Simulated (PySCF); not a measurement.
# C2H5ClO2Si: core binding energies at several levels of theory, part 2 of 4

PySCF 2.14.0. Atoms count from 0. The steps go on from the part before.

## 5. X-ray photoelectron lines: PBE0, X2C

What the job is given:

```
{"job": {"kind": "xps", "xc": "PBE0"}, "charge": 0, "multiplicity": 1}
C     -1.926187     0.112630     0.486838
C     -0.598747     0.276620    -0.178247
O     -0.376726     0.938565    -1.164554
O      0.388587    -0.398299     0.423764
Si     1.909179    -0.206569    -0.344688
Cl     3.154557    -1.364089     0.810985
H     -2.687293     0.688987    -0.049671
H     -2.196312    -0.953144     0.507456
H     -1.856956     0.447237     1.532167
H      1.878864    -0.774407    -1.710243
H      2.361802     1.199206    -0.257227
```

With the program's defaults for keys left out, this is: delta-SCF UKS PBE0, pcX-2 on the ionised atom, pcseg-1 elsewhere, spin-free X2C.

Log:

```text
ground state, core basis on atom 0 (C), 148 functions
  cycle   1  E = -980.66588125  |g| = 8.77e-01
  cycle   2  E = -980.38960488  |g| = 1.50e+00
  cycle   3  E = -980.80822637  |g| = 2.49e-01
  cycle   4  E = -980.81989813  |g| = 6.92e-02
  cycle   5  E = -980.82064414  |g| = 2.44e-02
  cycle   6  E = -980.82078236  |g| = 2.63e-03
  cycle   7  E = -980.82078454  |g| = 5.51e-04
  cycle   8  E = -980.82078452  |g| = 1.51e-04
  E(ground) = -980.82017416 Eh
hole in C 1s of atom 0
  cycle   1  E = -969.57461153  |g| = 1.51e+00
  cycle   2  E = -969.22706650  |g| = 1.59e+00
  cycle   3  E = -970.05615167  |g| = 4.03e-01
  cycle   4  E = -970.07477540  |g| = 3.41e-01
  cycle   5  E = -970.11692469  |g| = 5.85e-02
  cycle   6  E = -970.11806721  |g| = 2.36e-02
  cycle   7  E = -970.11827775  |g| = 3.37e-03
  cycle   8  E = -970.11828526  |g| = 1.41e-03
  cycle   9  E = -970.11828805  |g| = 4.85e-04
  E(ion) = -970.11760378 Eh   <S^2> = 0.7620   hole on atom = 1.000   binding energy = 291.232 eV
ground state, core basis on atom 1 (C), 148 functions
  cycle   1  E = -980.82897024  |g| = 6.39e-02
  cycle   2  E = -980.82886216  |g| = 3.78e-02
  cycle   3  E = -980.82895557  |g| = 3.15e-02
  cycle   4  E = -980.82912141  |g| = 9.19e-03
  cycle   5  E = -980.82914083  |g| = 1.23e-03
  cycle   6  E = -980.82914145  |g| = 1.92e-04
  E(ground) = -980.82868513 Eh
hole in C 1s of atom 1
  cycle   1  E = -969.45740833  |g| = 1.51e+00
  cycle   2  E = -966.90435564  |g| = 2.47e+00
  cycle   3  E = -969.75839147  |g| = 6.15e-01
  cycle   4  E = -969.91065672  |g| = 4.67e-01
  cycle   5  E = -969.96614354  |g| = 2.66e-01
  cycle   6  E = -969.99147569  |g| = 8.08e-02
  cycle   7  E = -969.99399967  |g| = 1.59e-02
  cycle   8  E = -969.99412665  |g| = 5.57e-03
  cycle   9  E = -969.99416586  |g| = 2.80e-03
  cycle  10  E = -969.99418883  |g| = 1.88e-03
  cycle  11  E = -969.99420623  |g| = 7.61e-04
  cycle  12  E = -969.99420903  |g| = 3.92e-04
  E(ion) = -969.99366733 Eh   <S^2> = 0.7806   hole on atom = 1.000   binding energy = 294.836 eV
ground state, core basis on atom 2 (O), 148 functions
  cycle   1  E = -980.84780277  |g| = 9.48e-02
  cycle   2  E = -980.84705200  |g| = 7.49e-02
  cycle   3  E = -980.84737991  |g| = 6.15e-02
  cycle   4  E = -980.84804196  |g| = 6.07e-03
  cycle   5  E = -980.84804876  |g| = 6.46e-04
  cycle   6  E = -980.84804942  |g| = 1.91e-04
  E(ground) = -980.84753180 Eh
hole in O 1s of atom 2
  cycle   1  E = -960.26652058  |g| = 2.23e+00
  cycle   2  E = -959.93856363  |g| = 2.13e+00
  cycle   3  E = -961.00112508  |g| = 5.12e-01
  cycle   4  E = -961.02228411  |g| = 4.36e-01
  cycle   5  E = -961.09350979  |g| = 4.75e-02
  cycle   6  E = -961.09430024  |g| = 1.51e-02
  cycle   7  E = -961.09441772  |g| = 1.90e-03
  cycle   8  E = -961.09442004  |g| = 7.56e-04
  cycle   9  E = -961.09442068  |g| = 3.26e-04
  E(ion) = -961.09382995 Eh   <S^2> = 0.7591   hole on atom = 1.000   binding energy = 537.526 eV
ground state, core basis on atom 3 (O), 148 functions
  cycle   1  E = -980.85146881  |g| = 1.06e-01
  cycle   2  E = -980.84931518  |g| = 1.24e-01
  cycle   3  E = -980.85167988  |g| = 5.15e-02
  cycle   4  E = -980.85216595  |g| = 3.61e-03
  cycle   5  E = -980.85216815  |g| = 8.44e-04
  cycle   6  E = -980.85216871  |g| = 2.11e-04
  E(ground) = -980.85187196 Eh
hole in O 1s of atom 3
  cycle   1  E = -960.22845455  |g| = 2.24e+00
  cycle   2  E = -959.61993425  |g| = 2.31e+00
  cycle   3  E = -960.87325035  |g| = 6.99e-01
  cycle   4  E = -960.95226138  |g| = 5.31e-01
  cycle   5  E = -961.05623633  |g| = 5.91e-02
  cycle   6  E = -961.05750082  |g| = 2.11e-02
  cycle   7  E = -961.05775328  |g| = 2.99e-03
  cycle   8  E = -961.05775863  |g| = 1.21e-03
  cycle   9  E = -961.05775825  |g| = 3.34e-04
  E(ion) = -961.05734180 Eh   <S^2> = 0.7587   hole on atom = 1.000   binding energy = 538.637 eV
ground state, core basis on atom 4 (Si), 159 functions
  cycle   1  E = -980.89396979  |g| = 2.21e-01
  cycle   2  E = -980.89266377  |g| = 1.16e-01
  cycle   3  E = -980.89258122  |g| = 1.15e-01
  cycle   4  E = -980.89491334  |g| = 2.37e-02
  cycle   5  E = -980.89501508  |g| = 4.46e-03
  cycle   6  E = -980.89501898  |g| = 6.52e-04
  cycle   7  E = -980.89501872  |g| = 9.49e-05
  E(ground) = -980.89501355 Eh
hole in Si 1s of atom 4
  cycle   1  E = -911.96444623  |g| = 4.38e+00
  cycle   2  E = -912.13831699  |g| = 2.04e+00
  cycle   3  E = -912.67853248  |g| = 7.97e-01
  cycle   4  E = -912.99571930  |g| = 2.81e-01
  cycle   5  E = -913.02608475  |g| = 1.55e-01
  cycle   6  E = -913.03473070  |g| = 3.44e-02
  cycle   7  E = -913.03519751  |g| = 1.01e-02
  cycle   8  E = -913.03523508  |g| = 3.07e-03
  cycle   9  E = -913.03523950  |g| = 5.99e-04
  cycle  10  E = -913.03523960  |g| = 2.20e-04
  E(ion) = -913.03522029 Eh   <S^2> = 0.7519   hole on atom = 1.000   binding energy = 1846.559 eV
hole in Si 2p of atom 4
  cycle   1  E = -976.58306374  |g| = 1.23e+00
  cycle   2  E = -976.48352949  |g| = 1.07e+00
  cycle   3  E = -976.85380059  |g| = 3.07e-01
  cycle   4  E = -976.90412696  |g| = 8.31e-02
  cycle   5  E = -976.90521681  |g| = 6.91e-02
  cycle   6  E = -976.90703282  |g| = 1.04e-02
  cycle   7  E = -976.90707787  |g| = 3.56e-03
  cycle   8  E = -976.90708410  |g| = 7.71e-04
  cycle   9  E = -976.90708406  |g| = 2.99e-04
  E(ion) = -976.90704741 Eh   <S^2> = 0.7527   hole on atom = 1.003   binding energy = 108.518 eV
  2p3/2 = 108.376 eV   2p1/2 = 108.999 eV
ground state, core basis on atom 5 (Cl), 159 functions
  cycle   1  E = -981.00631689  |g| = 3.24e-01
  cycle   2  E = -981.00644787  |g| = 3.36e-02
  cycle   3  E = -981.00644033  |g| = 2.76e-02
  cycle   4  E = -981.00657001  |g| = 1.05e-02
  cycle   5  E = -981.00658692  |g| = 3.03e-03
  cycle   6  E = -981.00658783  |g| = 6.29e-04
  cycle   7  E = -981.00658859  |g| = 8.59e-05
  E(ground) = -981.00602071 Eh
hole in Cl 1s of atom 5
  cycle   1  E = -875.91694364  |g| = 5.51e+00
  cycle   2  E = -876.67682012  |g| = 1.93e+00
  cycle   3  E = -877.09376561  |g| = 4.48e-01
  cycle   4  E = -877.14640418  |g| = 1.91e-01
  cycle   5  E = -877.15659593  |g| = 1.08e-01
  cycle   6  E = -877.16096655  |g| = 1.17e-02
  cycle   7  E = -877.16101575  |g| = 4.65e-03
  cycle   8  E = -877.16102369  |g| = 1.57e-03
  cycle   9  E = -877.16102504  |g| = 1.44e-04
  E(ion) = -877.16038569 Eh   <S^2> = 0.7512   hole on atom = 1.000   binding energy = 2825.784 eV
hole in Cl 2p of atom 5
  cycle   1  E = -972.96760427  |g| = 1.65e+00
  cycle   2  E = -973.17766412  |g| = 1.04e+00
  cycle   3  E = -973.42034198  |g| = 1.05e-01
  cycle   4  E = -973.41927245  |g| = 1.26e-01
  cycle   5  E = -973.42512248  |g| = 2.66e-02
  cycle   6  E = -973.42540146  |g| = 5.97e-03
  cycle   7  E = -973.42541621  |g| = 1.52e-03
  cycle   8  E = -973.42541731  |g| = 5.84e-04
  cycle   9  E = -973.42541770  |g| = 1.23e-04
  E(ion) = -973.42484128 Eh   <S^2> = 0.7523   hole on atom = 1.001   binding energy = 206.294 eV
  2p3/2 = 205.650 eV   2p1/2 = 207.296 eV
```

Run time: 65 s. Hardware: 1 thread of Arm Neoverse V2, shared host; peak memory 0.65 GiB.

Binding energies by hole, beside the orbital energy of the ground state; the difference holds orbital relaxation and, for a density functional, its self-interaction error:

| hole | stands for | environment | ΔSCF (eV; 2p as the shell's mean) | −ε (eV) | ⟨S²⟩ |
| --- | --- | --- | --- | --- | --- |
| C1s on C0 | C0 | methyl carbon α to a carbonyl | 291.23 | 279.0 | 0.762 |
| C1s on C1 | C1 | carbonyl carbon | 294.84 | 282.5 | 0.781 |
| O1s on O2 | O2 | carbonyl oxygen | 537.53 | 523.2 | 0.759 |
| O1s on O3 | O3 | oxygen bonded to C, Si | 538.64 | 524.4 | 0.759 |
| Si1s on Si4 | Si4 | silicon bonded to Cl, O, 2 H | 1846.56 | 1808.7 | 0.752 |
| Si2p on Si4 | Si4 | silicon bonded to Cl, O, 2 H | 108.58 | 101.4 | 0.753 |
| Cl1s on Cl5 | Cl5 | chlorine bonded to Si | 2825.78 | 2777.1 | 0.751 |
| Cl2p on Cl5 | Cl5 | chlorine bonded to Si | 206.20 | 197.6 | 0.752 |

With the spin-orbit splitting: Si4 2p3/2 108.38, 2p1/2 109.00 eV; Cl5 2p3/2 205.65, 2p1/2 207.30 eV. The table gives each 2p level as the mean over the whole 2p shell (two parts 2p3/2, one part 2p1/2), which differs a little from the single hole in the log.

## 6. X-ray photoelectron lines: PBE, X2C

Same as in step 5 but for these lines:

```diff
@@ -1,2 +1,2 @@
-{"job": {"kind": "xps", "xc": "PBE0"}, "charge": 0, "multiplicity": 1}
+{"job": {"kind": "xps", "xc": "PBE"}, "charge": 0, "multiplicity": 1}
 C     -1.926187     0.112630     0.486838
```

Level: delta-SCF UKS PBE, pcX-2 on the ionised atom, pcseg-1 elsewhere, spin-free X2C.

Log:

```text
ground state, core basis on atom 0 (C), 148 functions
  cycle   1  E = -980.56975802  |g| = 9.74e-01
  cycle   2  E = -979.76455843  |g| = 2.17e+00
  cycle   3  E = -980.70316943  |g| = 5.23e-01
  cycle   4  E = -980.75663551  |g| = 1.32e-01
  cycle   5  E = -980.75881462  |g| = 7.14e-02
  cycle   6  E = -980.75994819  |g| = 8.79e-03
  cycle   7  E = -980.75997167  |g| = 2.34e-03
  cycle   8  E = -980.75997126  |g| = 5.73e-04
  cycle   9  E = -980.75997130  |g| = 1.82e-04
  E(ground) = -980.75911639 Eh
hole in C 1s of atom 0
  cycle   1  E = -969.52772165  |g| = 1.52e+00
  cycle   2  E = -966.05775412  |g| = 2.83e+00
  cycle   3  E = -969.84958064  |g| = 6.31e-01
  cycle   4  E = -969.84279616  |g| = 7.63e-01
  cycle   5  E = -970.02200906  |g| = 3.38e-01
  cycle   6  E = -970.07029385  |g| = 1.02e-01
  cycle   7  E = -970.07389593  |g| = 3.51e-02
  cycle   8  E = -970.07435550  |g| = 1.06e-02
  cycle   9  E = -970.07441968  |g| = 2.53e-03
  cycle  10  E = -970.07442353  |g| = 5.65e-04
  cycle  11  E = -970.07442207  |g| = 2.67e-04
  E(ion) = -970.07347610 Eh   <S^2> = 0.7600   hole on atom = 1.000   binding energy = 290.771 eV
ground state, core basis on atom 1 (C), 148 functions
  cycle   1  E = -980.76712107  |g| = 7.87e-02
  cycle   2  E = -980.76651135  |g| = 6.52e-02
  cycle   3  E = -980.76644900  |g| = 6.84e-02
  cycle   4  E = -980.76722889  |g| = 2.38e-02
  cycle   5  E = -980.76734203  |g| = 3.94e-03
  cycle   6  E = -980.76734385  |g| = 6.32e-04
  cycle   7  E = -980.76734381  |g| = 5.72e-05
  E(ground) = -980.76668714 Eh
hole in C 1s of atom 1
  cycle   1  E = -969.41935185  |g| = 1.52e+00
  cycle   2  E = -963.44988911  |g| = 3.55e+00
  cycle   3  E = -969.57142531  |g| = 8.31e-01
  cycle   4  E = -969.34750991  |g| = 9.43e-01
  cycle   5  E = -969.88349443  |g| = 4.02e-01
  cycle   6  E = -969.93372912  |g| = 2.46e-01
  cycle   7  E = -969.95892807  |g| = 7.80e-02
  cycle   8  E = -969.96162266  |g| = 1.65e-02
  cycle   9  E = -969.96174356  |g| = 8.59e-03
  cycle  10  E = -969.96178718  |g| = 1.64e-03
  cycle  11  E = -969.96178930  |g| = 4.85e-04
  E(ion) = -969.96104045 Eh   <S^2> = 0.7719   hole on atom = 1.000   binding energy = 294.037 eV
ground state, core basis on atom 2 (O), 148 functions
  cycle   1  E = -980.78671051  |g| = 1.19e-01
  cycle   2  E = -980.78363714  |g| = 1.37e-01
  cycle   3  E = -980.78462344  |g| = 1.15e-01
  cycle   4  E = -980.78701940  |g| = 1.81e-02
  cycle   5  E = -980.78708286  |g| = 1.32e-03
  cycle   6  E = -980.78708436  |g| = 6.46e-04
  cycle   7  E = -980.78708311  |g| = 1.10e-04
  E(ground) = -980.78634597 Eh
hole in O 1s of atom 2
  cycle   1  E = -960.21645980  |g| = 2.25e+00
  cycle   2  E = -957.84065636  |g| = 2.73e+00
  cycle   3  E = -960.49194107  |g| = 9.31e-01
  cycle   4  E = -960.98847062  |g| = 3.97e-01
  cycle   5  E = -961.03654098  |g| = 1.57e-01
  cycle   6  E = -961.04092736  |g| = 1.10e-01
  cycle   7  E = -961.04568741  |g| = 2.24e-02
  cycle   8  E = -961.04590730  |g| = 4.97e-03
  cycle   9  E = -961.04592145  |g| = 1.66e-03
  cycle  10  E = -961.04592401  |g| = 1.89e-04
  E(ion) = -961.04509592 Eh   <S^2> = 0.7574   hole on atom = 1.000   binding energy = 537.187 eV
ground state, core basis on atom 3 (O), 148 functions
  cycle   1  E = -980.78934532  |g| = 1.27e-01
  cycle   2  E = -980.78296102  |g| = 1.95e-01
  cycle   3  E = -980.78837262  |g| = 9.69e-02
  cycle   4  E = -980.79012647  |g| = 1.38e-02
  cycle   5  E = -980.79016659  |g| = 3.74e-03
  cycle   6  E = -980.79016380  |g| = 7.88e-04
  cycle   7  E = -980.79016593  |g| = 2.51e-04
  E(ground) = -980.78970176 Eh
hole in O 1s of atom 3
  cycle   1  E = -960.17801612  |g| = 2.26e+00
  cycle   2  E = -958.48889099  |g| = 2.93e+00
  cycle   3  E = -960.50593632  |g| = 1.10e+00
  cycle   4  E = -960.70455382  |g| = 8.86e-01
  cycle   5  E = -960.99545842  |g| = 1.66e-01
  cycle   6  E = -961.00511554  |g| = 8.90e-02
  cycle   7  E = -961.00977262  |g| = 1.64e-02
  cycle   8  E = -961.00988541  |g| = 5.22e-03
  cycle   9  E = -961.00989874  |g| = 1.38e-03
  cycle  10  E = -961.00989963  |g| = 3.27e-04
  E(ion) = -961.00929342 Eh   <S^2> = 0.7570   hole on atom = 1.000   binding energy = 538.252 eV
ground state, core basis on atom 4 (Si), 159 functions
  cycle   1  E = -980.83300681  |g| = 2.78e-01
  cycle   2  E = -980.82931892  |g| = 1.66e-01
  cycle   3  E = -980.82363973  |g| = 2.36e-01
  cycle   4  E = -980.83347178  |g| = 6.11e-02
  cycle   5  E = -980.83419254  |g| = 1.32e-02
  cycle   6  E = -980.83422319  |g| = 2.73e-03
  cycle   7  E = -980.83422370  |g| = 4.98e-04
  E(ground) = -980.83418155 Eh
hole in Si 1s of atom 4
  cycle   1  E = -911.94112448  |g| = 4.42e+00
  cycle   2  E = -910.51580490  |g| = 2.86e+00
  cycle   3  E = -910.52830407  |g| = 2.04e+00
  cycle   4  E = -912.82696834  |g| = 7.04e-01
  cycle   5  E = -912.78777495  |g| = 7.62e-01
  cycle   6  E = -913.00649298  |g| = 1.88e-01
  cycle   7  E = -913.02085457  |g| = 7.23e-02
  cycle   8  E = -913.02253628  |g| = 2.97e-02
  cycle   9  E = -913.02287604  |g| = 7.20e-03
  cycle  10  E = -913.02290660  |g| = 1.82e-03
  cycle  11  E = -913.02290741  |g| = 4.32e-04
  E(ion) = -913.02284635 Eh   <S^2> = 0.7514   hole on atom = 1.000   binding energy = 1845.240 eV
hole in Si 2p of atom 4
  cycle   1  E = -976.53560475  |g| = 1.24e+00
  cycle   2  E = -975.60482579  |g| = 1.72e+00
  cycle   3  E = -976.61128750  |g| = 7.21e-01
  cycle   4  E = -976.81126952  |g| = 3.70e-01
  cycle   5  E = -976.84229354  |g| = 2.23e-01
  cycle   6  E = -976.86355115  |g| = 3.48e-02
  cycle   7  E = -976.86413190  |g| = 1.47e-02
  cycle   8  E = -976.86421040  |g| = 4.20e-03
  cycle   9  E = -976.86421972  |g| = 1.60e-03
  cycle  10  E = -976.86421924  |g| = 4.01e-04
  E(ion) = -976.86413703 Eh   <S^2> = 0.7517   hole on atom = 1.002   binding energy = 108.030 eV
  2p3/2 = 107.896 eV   2p1/2 = 108.529 eV
ground state, core basis on atom 5 (Cl), 159 functions
  cycle   1  E = -980.94674151  |g| = 4.13e-01
  cycle   2  E = -980.94671512  |g| = 5.71e-02
  cycle   3  E = -980.94630754  |g| = 6.53e-02
  cycle   4  E = -980.94712886  |g| = 2.48e-02
  cycle   5  E = -980.94721735  |g| = 1.10e-02
  cycle   6  E = -980.94724210  |g| = 2.72e-03
  cycle   7  E = -980.94724225  |g| = 4.63e-04
  E(ground) = -980.94646516 Eh
hole in Cl 1s of atom 5
  cycle   1  E = -875.90221632  |g| = 5.56e+00
  cycle   2  E = -874.46587769  |g| = 2.76e+00
  cycle   3  E = -864.86662486  |g| = 3.62e+00
  cycle   4  E = -876.84281285  |g| = 8.46e-01
  cycle   5  E = -876.56678357  |g| = 1.22e+00
  cycle   6  E = -877.13234047  |g| = 2.31e-01
  cycle   7  E = -877.15055162  |g| = 1.17e-01
  cycle   8  E = -877.15557067  |g| = 4.74e-02
  cycle   9  E = -877.15637819  |g| = 1.98e-02
  cycle  10  E = -877.15656501  |g| = 3.84e-03
  cycle  11  E = -877.15657313  |g| = 9.13e-04
  cycle  12  E = -877.15657224  |g| = 2.80e-04
  E(ion) = -877.15573778 Eh   <S^2> = 0.7509   hole on atom = 1.000   binding energy = 2824.290 eV
hole in Cl 2p of atom 5
  cycle   1  E = -972.92044274  |g| = 1.67e+00
  cycle   2  E = -971.06460123  |g| = 1.95e+00
  cycle   3  E = -972.53288289  |g| = 1.34e+00
  cycle   4  E = -973.30522888  |g| = 3.70e-01
  cycle   5  E = -973.32016785  |g| = 4.01e-01
  cycle   6  E = -973.38061305  |g| = 6.14e-02
  cycle   7  E = -973.38218370  |g| = 2.40e-02
  cycle   8  E = -973.38243123  |g| = 8.02e-03
  cycle   9  E = -973.38246412  |g| = 1.76e-03
  cycle  10  E = -973.38246436  |g| = 6.81e-04
  cycle  11  E = -973.38246369  |g| = 7.41e-05
  E(ion) = -973.38171462 Eh   <S^2> = 0.7513   hole on atom = 1.001   binding energy = 205.847 eV
  2p3/2 = 205.174 eV   2p1/2 = 206.835 eV
```

It took 31 s on 1 thread of Arm Neoverse V2, shared host; peak memory 0.56 GiB.

Binding energies by hole, beside the orbital energy of the ground state; the difference holds orbital relaxation and, for a density functional, its self-interaction error:

| hole | stands for | environment | ΔSCF (eV; 2p as the shell's mean) | −ε (eV) | ⟨S²⟩ |
| --- | --- | --- | --- | --- | --- |
| C1s on C0 | C0 | methyl carbon α to a carbonyl | 290.77 | 269.8 | 0.760 |
| C1s on C1 | C1 | carbonyl carbon | 294.04 | 272.9 | 0.772 |
| O1s on O2 | O2 | carbonyl oxygen | 537.19 | 510.7 | 0.757 |
| O1s on O3 | O3 | oxygen bonded to C, Si | 538.25 | 511.9 | 0.757 |
| Si1s on Si4 | Si4 | silicon bonded to Cl, O, 2 H | 1845.24 | 1785.4 | 0.751 |
| Si2p on Si4 | Si4 | silicon bonded to Cl, O, 2 H | 108.11 | 95.8 | 0.752 |
| Cl1s on Cl5 | Cl5 | chlorine bonded to Si | 2824.29 | 2748.5 | 0.751 |
| Cl2p on Cl5 | Cl5 | chlorine bonded to Si | 205.73 | 190.3 | 0.751 |

With the spin-orbit splitting: Si4 2p3/2 107.90, 2p1/2 108.53 eV; Cl5 2p3/2 205.17, 2p1/2 206.84 eV. The table gives each 2p level as the mean over the whole 2p shell (two parts 2p3/2, one part 2p1/2), which differs a little from the single hole in the log.

(Part 2 of 4 ends here.)
